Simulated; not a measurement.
# Sr7La: properties of a relaxed candidate, part 2 of 4

Aim: for this structure of Sr7La, compute bands, density of states and charges, tighten the relaxation, compute its phonons and see how the gap depends on the functional.

DFT PBE, scalar-relativistic, plane waves, PAW. Earlier steps stand in the parts before.

## (5) A stricter relaxation, on the response runs' mesh and smearing

Input file input.yaml:

```yaml
crystal:
  lattice:
    - [0.0, 5.9292085, 5.9292085]
    - [5.9292085, 0.0, 5.9292085]
    - [5.9292085, 5.9292085, 0.0]
  atoms:
    - { symbol: Sr, position: [0.5, 0.5, 0.5] }
    - { symbol: Sr, position: [0.5, 0.0, 0.0] }
    - { symbol: Sr, position: [0.5, 0.0, 0.5] }
    - { symbol: Sr, position: [0.0, 0.5, 0.5] }
    - { symbol: Sr, position: [0.0, 0.5, 0.0] }
    - { symbol: Sr, position: [0.5, 0.5, 0.0] }
    - { symbol: Sr, position: [0.0, 0.0, 0.5] }
    - { symbol: La, position: [0.0, 0.0, 0.0] }
basis:
  ecutwfc: 420
kpoints:
  mp_grid: { grid: [6, 6, 6] }
hamiltonian:
  xc: pbe
scf:
  occupations: { method: fermi_dirac, width: 0.15 }
output:
  forces: true
  stress: true
  eigenvalues: true
relax:
  adjacent_minimum: "off"
  f_tol: 0.001
  max_steps: 60
  cell: { stress_tol: 0.01 }
```

The run is started by

```console
$ dft run input.yaml --threads 4 --pin off --max-ram 8192MiB --backend cpu --events-out ev --progress --plain --runs-dir out
```

The program printed:

```text
Warning: RAYON_NUM_THREADS=4 ignored (pool sized by the plan → 4); use --threads N
band count auto-derived: 54 (N_el = 81.0; filled up to band 41; 49 by the electrons, moments and atoms)
Engine: dft, x86_64-unknown-linux-gnu
Pseudopotentials: kind: paw
Pseudopotential: Sr, paw, valence charge 10, recommended cutoff 420 eV (normal), Sr.paw
Pseudopotential: La, paw, valence charge 11, recommended cutoff 420 eV (normal), La.paw
Functional definition: PBE
  parameter kappa = 0.804
  parameter beta = 0.06672455060314922
  exchange = pbe_x(kappa = kappa, mu = beta*pi^2/3)
  correlation = pbe_c(beta = beta)
Crystal: 8 atoms, lattice volume = 416.889 Å³
Basis set: ecut = 420 eV, 8099 PW (Γ), exchange–correlation on 120×120×120 points (8 copies of the dense FFT grid, shifted against one another)
Bands: 54, of which v1, the nominal top of the filled ones, is band 41 counted from 1 (40 counted from 0)
Symmetry: 48 space group operations
Space group: Fm-3m (ITA 225), of the structure as read, at distance tolerance 7.5e-5 Å
k-points: 16 of 216
Non-local potential: Sr, projectors of the file, l = 0: 3, l = 1: 2, l = 2: 2
Non-local potential: La, projectors of the file, l = 0: 3, l = 1: 2, l = 2: 2, l = 3: 3
PAW form: soft (Blöchl's): semilocal exchange-correlation on the pseudo side does not see the compensation charge
PAW one-centre angular grid: Sr, 110 points (default); XC on 64 Gauss nodes
PAW one-centre angular grid: La, 590 points (default); XC on 64 Gauss nodes
Initial density: superposition of atomic densities (neutral atoms: chi_scale 0, normalization atom), corrected by the library's trained network
Initial wavefunctions: pseudopotential atomic-orbital guess
Functional: x = pbe(κ = 0.804, μ = 0.2195149727645171), c = pbe(β = 0.06672455060314922)
SCF iter   1: F=—  HF=-31059.460288 eV  |F-HF|=—  |Δ(HF+E_count)|=         —  Δρ=2.22e-3  dr2=7.97e-2  ethr=1.77e-3  ⟨swp⟩=13.2  Hψ=11306  notcnv=0
automatic band count: the SCF goes on with 67 bands, as 54 were too few: the levels above may hold too much charge
preconditioner: auto → Kerker (q_TF=auto, 2.076 Å⁻¹)  [metal: Δε(μ)=0.020 eV  Ē_g=2.420 eV  σ=0.150 eV  W_gap=0.03  n_scr=58 (ndim 8)  ℏωp=7.5 eV  f_vac=0.000  D(μ)=12.96/eV (n_scr^D=112)]
SCF iter   2: F=—  HF=-31059.458401 eV  |F-HF|=—  |Δ(HF+E_count)|=   1.89e-3  Δρ=1.21e-3  dr2=1.37e-2  ethr=9.84e-5  ⟨swp⟩=1.8  Hψ=1460  notcnv=0
SCF iter   3: F=—  HF=-31059.458652 eV  |F-HF|=—  |Δ(HF+E_count)|=   2.51e-4  Δρ=3.40e-4  dr2=9.52e-4  ethr=1.69e-5  ⟨swp⟩=1.1  Hψ=1073  notcnv=0
SCF iter   4: F=—  HF=-31059.458689 eV  |F-HF|=—  |Δ(HF+E_count)|=   3.72e-5  Δρ=6.03e-5  dr2=3.42e-5  ethr=1.18e-6  ⟨swp⟩=2.1  Hψ=1335  notcnv=0
SCF iter   5: F=—  HF=-31059.459104 eV  |F-HF|=—  |Δ(HF+E_count)|=   4.15e-4  Δρ=1.94e-5  dr2=4.28e-6  ethr=4.22e-8  ⟨swp⟩=2.4  Hψ=1746  notcnv=0
SCF iter   6: F=-31059.459104 eV  HF=-31059.459104 eV  |F-HF|=3.18e-9  |Δ(HF+E_count)|=   3.37e-7  Δρ=2.22e-6  dr2=3.69e-8  ethr=1.23e-10  ⟨swp⟩=8.9  Hψ=6109  notcnv=0
SCF 1 converged in 6 iterations: F = -31059.459104 eV  dr2 = 3.69e-8
relax step   1: F+E_penalty+E_count = -31059.45910405 eV  Δ(F+E_penalty+E_count) = +0.000e0 eV  max|allowed force component| = 3.397e-29 eV/Å  Δτ_max = 0.0000 Å  P = +0.116 GPa  Ω = 416.889 Å³  (6 SCF iters, dr2 threshold 1.00e-7 eV, accepted)
Crystal: 8 atoms, lattice volume = 418.536 Å³
Bands: 67, of which v1, the nominal top of the filled ones, is band 41 counted from 1 (40 counted from 0)
Initial density: handed on by an earlier stage of this run
Initial wavefunctions: those handed on with the density
iter 1 solved again at ethr=5.32e-8 eV; its pass at ethr=3.10e-3 eV (dr2=4.31e-5 eV) is discarded
SCF iter   1: F=—  HF=-31059.459597 eV  |F-HF|=—  |Δ(HF+E_count)|=         —  Δρ=1.00e-4  dr2=4.84e-5  ethr=5.32e-8  ⟨swp⟩=3.1  Hψ=6329  notcnv=0
preconditioner: auto → Kerker (q_TF=auto, 2.075 Å⁻¹)  [metal: Δε(μ)=0.045 eV  Ē_g=2.446 eV  σ=0.150 eV  W_gap=0.07  n_scr=58 (ndim 8)  ℏωp=7.5 eV  f_vac=0.000  D(μ)=12.82/eV (n_scr^D=88)]
SCF iter   2: F=—  HF=-31059.459586 eV  |F-HF|=—  |Δ(HF+E_count)|=   1.14e-5  Δρ=5.45e-5  dr2=1.56e-5  ethr=5.32e-8  ⟨swp⟩=1.0  Hψ=1072  notcnv=0
SCF iter   3: F=—  HF=-31059.460007 eV  |F-HF|=—  |Δ(HF+E_count)|=   4.21e-4  Δρ=6.95e-6  dr2=3.72e-7  ethr=1.92e-8  ⟨swp⟩=2.1  Hψ=1788  notcnv=0
iter 4 did not close the SCF: its close was put off for the readings that it lacked (scf_convergence_deferred on its scf_iter line)
SCF iter   4: F=-31059.460007 eV  HF=-31059.460007 eV  |F-HF|=8.77e-10  |Δ(HF+E_count)|=   5.62e-8  Δρ=1.55e-6  dr2=1.63e-8  ethr=4.60e-10  ⟨swp⟩=2.0  Hψ=1859  notcnv=0
iter 5 did not close the SCF: its close was put off for the readings that it lacked (scf_convergence_deferred on its scf_iter line)
SCF iter   5: F=-31059.460007 eV  HF=-31059.460007 eV  |F-HF|=5.82e-11  |Δ(HF+E_count)|=  5.89e-10  Δρ=4.02e-7  dr2=1.02e-9  ethr=2.01e-11  ⟨swp⟩=2.0  Hψ=1786  notcnv=0
SCF iter   6: F=-31059.460007 eV  HF=-31059.460007 eV  |F-HF|=7.64e-11  |Δ(HF+E_count)|=  4.37e-11  Δρ=1.11e-7  dr2=1.63e-10  ethr=1.26e-12  ⟨swp⟩=1.9  Hψ=2885  notcnv=0
SCF 2 converged in 6 iterations: F = -31059.460007 eV  dr2 = 1.63e-10
relax step   2: F+E_penalty+E_count = -31059.46000730 eV  Δ(F+E_penalty+E_count) = -9.032e-4 eV  max|allowed force component| = 9.000e-29 eV/Å  Δτ_max = 0.0000 Å  P = +0.064 GPa  Ω = 418.536 Å³  energy of the carried Pulay correction = -2.492e-5 eV  (6 SCF iters, dr2 threshold 3.39e-8 eV, accepted)
Crystal: 8 atoms, lattice volume = 420.586 Å³
iter 1 solved again at ethr=8.39e-8 eV; its pass at ethr=3.10e-3 eV (dr2=6.80e-5 eV) is discarded
SCF iter   1: F=—  HF=-31059.459992 eV  |F-HF|=—  |Δ(HF+E_count)|=         —  Δρ=1.25e-4  dr2=7.62e-5  ethr=8.39e-8  ⟨swp⟩=3.0  Hψ=6310  notcnv=0
preconditioner: auto → Kerker (q_TF=auto, 2.073 Å⁻¹)  [metal: Δε(μ)=0.045 eV  Ē_g=2.441 eV  σ=0.150 eV  W_gap=0.07  n_scr=58 (ndim 8)  ℏωp=7.5 eV  f_vac=0.000  D(μ)=12.85/eV (n_scr^D=88)]
SCF iter   2: F=—  HF=-31059.459952 eV  |F-HF|=—  |Δ(HF+E_count)|=   3.91e-5  Δρ=6.82e-5  dr2=2.46e-5  ethr=8.39e-8  ⟨swp⟩=1.0  Hψ=1072  notcnv=0
SCF iter   3: F=—  HF=-31059.459983 eV  |F-HF|=—  |Δ(HF+E_count)|=   3.03e-5  Δρ=8.79e-6  dr2=6.11e-7  ethr=3.03e-8  ⟨swp⟩=2.0  Hψ=1810  notcnv=0
SCF iter   4: F=—  HF=-31059.460390 eV  |F-HF|=—  |Δ(HF+E_count)|=   4.07e-4  Δρ=1.96e-6  dr2=2.57e-8  ethr=7.54e-10  ⟨swp⟩=2.0  Hψ=1853  notcnv=0
iter 5 did not close the SCF: its close was put off for the readings that it lacked (scf_convergence_deferred on its scf_iter line)
SCF iter   5: F=-31059.460390 eV  HF=-31059.460390 eV  |F-HF|=1.82e-10  |Δ(HF+E_count)|=  8.44e-10  Δρ=5.01e-7  dr2=1.61e-9  ethr=3.17e-11  ⟨swp⟩=2.0  Hψ=1855  notcnv=0
SCF iter   6: F=-31059.460390 eV  HF=-31059.460390 eV  |F-HF|=6.91e-11  |Δ(HF+E_count)|=  2.91e-11  Δρ=1.37e-7  dr2=2.25e-10  ethr=1.99e-12  ⟨swp⟩=2.9  Hψ=2962  notcnv=0
SCF 3 converged in 6 iterations: F = -31059.460390 eV  dr2 = 2.25e-10
relax step   3: F+E_penalty+E_count = -31059.46039007 eV  Δ(F+E_penalty+E_count) = -3.828e-4 eV  max|allowed force component| = 9.394e-29 eV/Å  Δτ_max = 0.0000 Å  P = +0.001 GPa  Ω = 420.586 Å³  energy of the carried Pulay correction = -5.579e-5 eV  (6 SCF iters, dr2 threshold 1.03e-8 eV, accepted)
Initial wavefunctions: pseudopotential atomic-orbital guess (no wavefunctions were taken with the density)
iter 1 solved again at ethr=1.14e-6 eV; its pass at ethr=3.10e-3 eV (dr2=9.23e-4 eV) is discarded
SCF iter   1: F=—  HF=-31059.460048 eV  |F-HF|=—  |Δ(HF+E_count)|=         —  Δρ=3.76e-6  dr2=1.88e-8  ethr=1.14e-6  ⟨swp⟩=3.4  Hψ=9742  notcnv=0
eigensolver tolerance schedule: the retry pair's looser diagonalisation over-reported the residual by 49176.56 of it (diagonalisation noise at an unbounded share of the residual, at the tolerance the schedule requests for it); recorded, not acted on — ethr = c·dr2/N_el stays at c = 1.0e-1
preconditioner: auto → Kerker (q_TF=auto, 2.073 Å⁻¹)  [metal: Δε(μ)=0.045 eV  Ē_g=2.443 eV  σ=0.150 eV  W_gap=0.07  n_scr=58 (ndim 8)  ℏωp=7.5 eV  f_vac=0.000  D(μ)=12.84/eV (n_scr^D=88)]
SCF iter   2: F=—  HF=-31059.460451 eV  |F-HF|=—  |Δ(HF+E_count)|=   4.02e-4  Δρ=1.98e-6  dr2=4.81e-9  ethr=2.32e-11  ⟨swp⟩=4.6  Hψ=3797  notcnv=0
SCF iter   3: F=—  HF=-31059.460451 eV  |F-HF|=—  |Δ(HF+E_count)|=   4.56e-9  Δρ=1.03e-6  dr2=1.24e-9  ethr=5.94e-12  ⟨swp⟩=1.0  Hψ=1072  notcnv=0
SCF iter   4: F=—  HF=-31059.460451 eV  |F-HF|=—  |Δ(HF+E_count)|=   1.50e-9  Δρ=5.32e-8  dr2=2.54e-11  ethr=1.53e-12  ⟨swp⟩=3.0  Hψ=1932  notcnv=0
SCF iter   5: F=—  HF=-31059.460451 eV  |F-HF|=—  |Δ(HF+E_count)|=  7.28e-12  Δρ=2.13e-8  dr2=4.36e-12  ethr=1.00e-12  ⟨swp⟩=1.0  Hψ=1072  notcnv=0
iter 6 did not close the SCF: its close was put off for the readings that it lacked (scf_convergence_deferred on its scf_iter line)
SCF iter   6: F=-31059.460451 eV  HF=-31059.460451 eV  |F-HF|=1.46e-11  |Δ(HF+E_count)|=  1.09e-11  Δρ=5.08e-9  dr2=2.69e-13  ethr=1.00e-12  ⟨swp⟩=1.0  Hψ=1072  notcnv=0
iter 7 did not close the SCF: its close was put off for the readings that it lacked (scf_convergence_deferred on its scf_iter line)
SCF iter   7: F=-31059.460451 eV  HF=-31059.460451 eV  |F-HF|=0.00e0  |Δ(HF+E_count)|=  1.09e-11  Δρ=1.28e-9  dr2=1.01e-14  ethr=1.00e-12  ⟨swp⟩=1.0  Hψ=1072  notcnv=0
iter 8 did not close the SCF: its close was put off for the readings that it lacked (scf_convergence_deferred on its scf_iter line)
SCF iter   8: F=-31059.460451 eV  HF=-31059.460451 eV  |F-HF|=1.46e-11  |Δ(HF+E_count)|=    0.00e0  Δρ=4.50e-10  dr2=1.40e-15  ethr=1.00e-12  ⟨swp⟩=1.0  Hψ=1072  notcnv=0
iter 9 did not close the SCF: its close was put off for the readings that it lacked (scf_convergence_deferred on its scf_iter line)
SCF iter   9: F=-31059.460451 eV  HF=-31059.460451 eV  |F-HF|=3.64e-12  |Δ(HF+E_count)|=  3.64e-12  Δρ=1.92e-10  dr2=1.88e-16  ethr=1.00e-12  ⟨swp⟩=1.0  Hψ=1072  notcnv=0
SCF iter  10: F=-31059.460451 eV  HF=-31059.460451 eV  |F-HF|=1.46e-11  |Δ(HF+E_count)|=  7.28e-12  Δρ=7.10e-11  dr2=5.75e-17  ethr=1.00e-12  ⟨swp⟩=3.7  Hψ=3392  notcnv=0
SCF 4 converged in 10 iterations: F = -31059.460451 eV  dr2 = 5.75e-17
relax step   4: F+E_penalty+E_count = -31059.46045069 eV  Δ(F+E_penalty+E_count) = -6.062e-5 eV  max|allowed force component| = 1.066e-28 eV/Å  Δτ_max = 0.0000 Å  P = +0.001 GPa  Ω = 420.586 Å³  stress off target by 6.55e-4 GPa  SCF on the basis re-selected at this cell (its energy is not comparable with the rows above)  (10 SCF iters)
basis re-selected at this cell: Δ(F+E_penalty+E_count) = -6.062e-5 eV, ΔP = +0.000 GPa vs the last step (what re-selecting the basis moved, of the pressure what is left beyond the Pulay correction that the steps carried, after the strain that the cell walked since its last selection, with what the two solves' SCF thresholds leave and, on support functions, any second-order correction that the steps lacked; it is no measure of the basis error at this ecutwfc). This SCF's stress stands 6.55e-4 GPa from its target on what of the cell is left free (relax.cell.stress_tol is 1.00e-2 GPa) and its largest allowed force component is 1.07e-28 eV/Å (relax.f_tol is 1.00e-3 eV/Å): within both
SCF converged after 10 iterations
Free energy (F): -31059.460451 eV
Harris-Foulkes:  -31059.460451 eV  (|F-HF|=1.46e-11)
Internal energy: -31058.493229 eV  (E = F + TS)
E sigma→0 (E₀):  -31058.976840 eV
Entropy (-TS):   -0.967221 eV (-120.903 meV/atom)
Fermi energy:    5.559308 eV
--- Per-component energies (eV) ---
  E_band       = -1019.080351
  E_kinetic    = 1882.138328
  E_local      = -5762.919066  (includes V_loc(G=0)·N_el)
  E_nonlocal   = 1515.010464
  E_hartree    = 1477.820830
  E_xc         = -1336.702219
  E_vxc        = -1260.639663  (∫ρ·V_xc dr)
  E_paw        = -24279.226376  (= ΣΔE_a)
  E_vpaw       = -348.312066  (= ΣTr[D̂ρ^β])
  E_aug_tail   = -0.000009  (compensation charges beyond the density's cutoff)
  E_ewald      = -4554.615182
  E_smearing   = -0.967221  (= −TS)
  E_closure    = 0.000000  (closes the sum)
  Σ components = -31059.460451   (vs F -31059.460451, Δ=0.00e0)
--- Forces (eV/Å), atoms counted from 1 ---
  atom   1  Sr     0.00000000    -0.00000000     0.00000000
  atom   2  Sr     0.00000000    -0.00000000    -0.00000000
  atom   3  Sr     0.00000000    -0.00000000     0.00000000
  atom   4  Sr     0.00000000    -0.00000000    -0.00000000
  atom   5  Sr     0.00000000    -0.00000000    -0.00000000
  atom   6  Sr     0.00000000    -0.00000000    -0.00000000
  atom   7  Sr     0.00000000    -0.00000000    -0.00000000
  atom   8  La    -0.00000000     0.00000000    -0.00000000
  max |Σ_I F_I| component: 8.11e-28 eV/Å
--- Stress (GPa, compression-positive) ---
        0.000655      -0.000000      -0.000000
       -0.000000       0.000655      -0.000000
       -0.000000       0.000000       0.000655
  P = ⅓ Tr σ = 0.0007 GPa (0.007 kbar)
--- Band table (eV; the first three rows and the last of 16) ---
  k-point 0: bands = ["-30.9341", "-30.7915", "-30.7802", "-30.7802", "-30.7802", "-30.7745", "-30.7745", "-28.0813", "-12.9848", "-12.9848", "-12.9848", "-12.9228", "-12.8538", "-12.8538", "-12.8538", "-12.8057", "-12.8057", "-12.8057", "-12.7641", "-12.7641", "-12.7641", "-12.7226", "-12.7226", "-12.7053", "-12.7053", "-12.7053", "-12.6990", "-12.6990", "-12.6990", "-11.6906", "-11.6906", "-11.6906", "1.9760", "4.3694", "4.3694", "4.3694", "4.6015", "4.7494", "4.7494", "5.0038", "5.7189", "5.7388", "5.7388", "5.7388", "5.8641", "5.8641", "5.8641", "6.4929", "6.4929", "6.4929", "6.5175", "6.5175", "6.5175", "6.5662", "6.9829", "6.9829", "6.9829", "7.3191", "7.3191", "7.5575", "7.5575", "7.5575", "7.9241", "7.9241", "7.9241", "7.9730", "7.9730"]
  k-point 1: bands = ["-30.9341", "-30.7908", "-30.7810", "-30.7798", "-30.7798", "-30.7749", "-30.7749", "-28.0813", "-12.9806", "-12.9806", "-12.9745", "-12.9141", "-12.8543", "-12.8456", "-12.8456", "-12.8101", "-12.8041", "-12.8041", "-12.7674", "-12.7674", "-12.7614", "-12.7278", "-12.7278", "-12.7176", "-12.7073", "-12.7073", "-12.7026", "-12.7026", "-12.7018", "-11.6945", "-11.6915", "-11.6915", "2.0948", "4.1497", "4.4466", "4.4466", "4.6203", "4.7796", "4.7796", "5.0093", "5.7205", "5.7360", "5.7360", "5.7707", "5.8878", "5.8878", "6.0580", "6.4686", "6.4686", "6.4873", "6.5114", "6.5114", "6.5158", "6.5554", "6.8679", "6.8679", "6.9136", "7.3434", "7.3434", "7.4405", "7.6317", "7.6317", "7.7957", "7.8733", "7.8733", "8.0227", "8.0328"]
  k-point 2: bands = ["-30.9340", "-30.7887", "-30.7831", "-30.7788", "-30.7788", "-30.7760", "-30.7760", "-28.0813", "-12.9715", "-12.9715", "-12.9490", "-12.8938", "-12.8630", "-12.8243", "-12.8243", "-12.8127", "-12.8004", "-12.8004", "-12.7754", "-12.7754", "-12.7549", "-12.7487", "-12.7456", "-12.7456", "-12.7132", "-12.7132", "-12.7084", "-12.7050", "-12.7050", "-11.7023", "-11.6934", "-11.6934", "2.4373", "3.5839", "4.6175", "4.6175", "4.7624", "4.8726", "4.8726", "5.0080", "5.6636", "5.6636", "5.8185", "5.8642", "5.9523", "5.9523", "6.3700", "6.4198", "6.4198", "6.4456", "6.5011", "6.5011", "6.5125", "6.5273", "6.6978", "6.6978", "6.7603", "7.2127", "7.2284", "7.2284", "7.4000", "7.8105", "7.8105", "7.9411", "7.9411", "8.1657", "8.1657"]
  k-point 15: bands = ["-30.9339", "-30.7853", "-30.7831", "-30.7803", "-30.7802", "-30.7774", "-30.7753", "-28.0813", "-12.9520", "-12.9469", "-12.9360", "-12.8526", "-12.8421", "-12.8400", "-12.8311", "-12.8067", "-12.7992", "-12.7857", "-12.7738", "-12.7724", "-12.7673", "-12.7631", "-12.7610", "-12.7552", "-12.7395", "-12.7247", "-12.7223", "-12.7208", "-12.7051", "-11.7043", "-11.7002", "-11.6981", "3.3938", "3.4031", "3.7536", "3.8093", "4.9210", "5.0298", "5.4238", "5.4894", "5.8377", "5.8903", "6.0209", "6.0699", "6.1426", "6.2244", "6.3210", "6.3530", "6.4115", "6.4378", "6.4649", "6.4934", "6.4954", "6.5242", "6.5361", "6.6394", "6.6814", "6.6817", "6.9874", "7.1239", "7.3389", "7.4868", "7.6747", "7.9491", "8.2854", "8.4009", "8.4254"]
--- Relaxed structure (3 steps of the walk, 3 accepted, 1 SCFs on fresh bases) ---
  F+E_penalty+E_count = -31059.46045069 eV   max|allowed force component| = 1.066e-28 eV/Å   (the final SCF, on the basis selected at the relaxed cell)
  cell:  # Å, volume = 420.5861 Å³
    - [4.0787856009419085e-34, 5.946685564688777, 5.946685564688777]
    - [5.946685564688777, 2.35660956521421e-34, 5.946685564688777]
    - [5.946685564688777, 5.946685564688777, 1.0766461394117369e-33]
  atoms:
    - { symbol: Sr, position: [0.49999999999999994, 0.49999999999999994, 0.49999999999999994] }
    - { symbol: Sr, position: [0.49999999999999994, 0.0, 0.0] }
    - { symbol: Sr, position: [0.49999999999999994, 0.0, 0.4999999999999999] }
    - { symbol: Sr, position: [0.0, 0.49999999999999994, 0.4999999999999999] }
    - { symbol: Sr, position: [0.0, 0.49999999999999994, 0.0] }
    - { symbol: Sr, position: [0.49999999999999994, 0.49999999999999994, 0.0] }
    - { symbol: Sr, position: [4.517554439124379e-35, 4.517554439124379e-35, 0.49999999999999994] }
    - { symbol: La, position: [-1.741008019919181e-36, 1.7363820733910067e-36, 1.7211825346516902e-36] }
```

Wall time 26 s (4 threads of Intel Xeon Platinum 8488C (Sapphire Rapids), shared host); peak memory 1.2 GiB.

Relaxation path:

| step | energy from step 1 (eV/cell) | largest force component (eV/Å) | pressure (GPa) | volume (Å³) |
| --- | --- | --- | --- | --- |
| 1 | 0.0000 | 0.0000 | 0.12 | 416.89 |
| 2 | -0.0009 | 0.0000 | 0.06 | 418.54 |
| 3 | -0.0013 | 0.0000 | 0.00 | 420.59 |
| 4 | -0.0013 | 0.0000 | 0.00 | 420.59 |

Step 1 is the start. Step 4 repeats the geometry before it on a plane-wave basis chosen anew for that cell, so its energy need not be comparable with the rows above.

Lengths and angles in the start's conventional setting:

|  | before | after | change |
| --- | --- | --- | --- |
| a (Å) | 11.858 | 11.893 | +0.3 % |
| b (Å) | 11.858 | 11.893 | +0.3 % |
| c (Å) | 11.858 | 11.893 | +0.3 % |
| volume (Å³/atom) | 52.11 | 52.57 | +0.9 % |
| shortest distance (Å) | 4.193 | 4.205 | +0.3 % |
| space group (0.01 Å) | Fm-3m | Fm-3m | same |

The run keeps the 48 symmetry operations of the start, so it could not have lowered the symmetry.

(Part 2 of 4 ends here.)
